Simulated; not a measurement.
# GaSn3Se3: the cost of one run

Method: DFT PBEsol, scalar-relativistic, plane waves, PAW.

3 further runs of the same task are left out: 1 that didn't finish, 2 set aside as unsound or not needed.

## 1. The system as given

It takes space group P3m1 (No. 156, trigonal). The conventional cell has a = 4.204 Å, b = 4.204 Å, c = 25.582 Å, α = 90.00°, β = 90.00°, γ = 120.00°. Se (site symmetry 3m) has 3 Sn at 2.97 Å in its first shell of neighbours. Sn (site symmetry 3m) is surrounded by 6 Se at 2.97 Å. Se (site symmetry 3m) has 6 Sn at 2.84 to 2.97 Å in its first shell of neighbours. Sn (site symmetry 3m) has 6 Se at 2.84 to 3.21 Å in its first shell of neighbours. Se (site symmetry 3m) is surrounded by 6 Sn at 2.82 to 3.21 Å. Sn (site symmetry 3m) has 3 Se at 2.82 Å in its first shell of neighbours.

Structure file:

```
Se Sn
1.0
     4.20411    0.00000    0.00000
    -2.10205    3.64087    0.00000
     0.00000    0.00000   25.58160
Se Sn
3 3
Direct
  0.33333 0.66667 0.33227
  0.00000 0.00000 0.46645
  0.66667 0.33333 0.60604
  0.66667 0.33333 0.39936
  0.33333 0.66667 0.52373
  0.00000 0.00000 0.66211
```

Planes are indexed in the bulk's conventional cell (Fm-3m (No. 225)), a = 5.946 Å, b = 5.946 Å, c = 5.946 Å, α = 90.00°, β = 90.00°, γ = 90.00°.

This (111) slab, 8.6 Å thick as cut, with 17 Å of vacuum; its outer planes are Sn (top) and Se (bottom), was relaxed beforehand with its lower half held: -34123.0767 eV, gap on the mesh 0.16 eV (a mesh can miss band crossings, so it may be none), dipole along +c 0.197 e·Å per cell.

## 2. Ga at the top (Sn) site

With the adsorbate the run is spin-polarised.

Input file input.yaml:

```yaml
crystal:
  lattice:
    - [4.2041099673, 0.0, 0.0]
    - [-2.1020549836, 3.640866032, 0.0]
    - [0.0, 0.0, 27.5816035353]
  atoms:
    - { symbol: Se, position: [0.3333333333, 0.6666666667, 0.308176426] }
    - { symbol: Sn, position: [0.6666666667, 0.3333333333, 0.3704034355] }
    - { symbol: Se, position: [0.0, 0.0, 0.4326304451] }
    - { symbol: Sn, position: [0.3333333333, 0.6666666667, 0.4857499628] }
    - { symbol: Se, position: [0.6666666667, 0.3333333333, 0.562096999] }
    - { symbol: Sn, position: [0.0, 0.0, 0.6141011151] }
    - { symbol: Ga, position: [0.0, 0.0, 0.7090919664], spin: 1.0 }
basis:
  ecutwfc: 420
kpoints:
  mp_grid: { grid: [9, 9, 1] }
hamiltonian:
  xc: pbesol
scf:
  occupations: { method: gaussian, width: 0.05 }
output:
  forces: true
  eigenvalues: true
  populations: true
  write_density: true
  write_potential: true
  elf: true
  volumetric_format: npy
magnetization:
  spin_polarized: true
relax:
  adjacent_minimum: "off"
  f_tol: 0.03
  max_steps: 70
  constraints: [{ sites: [0, 1, 2] }]
efield:
  axis: 3
  dipole_correction: true
  ramp_width: 0.04
```

Command:

```
> dft run input.yaml --threads 2 --pin off --max-ram 5120MiB --backend cpu --events-out ev --progress --plain --runs-dir out
```

**Question.** How long does this run take on 2 threads of Arm Neoverse V1, shared host, and how much memory does it need?

About 4.7 min, with a peak of 1 GiB.
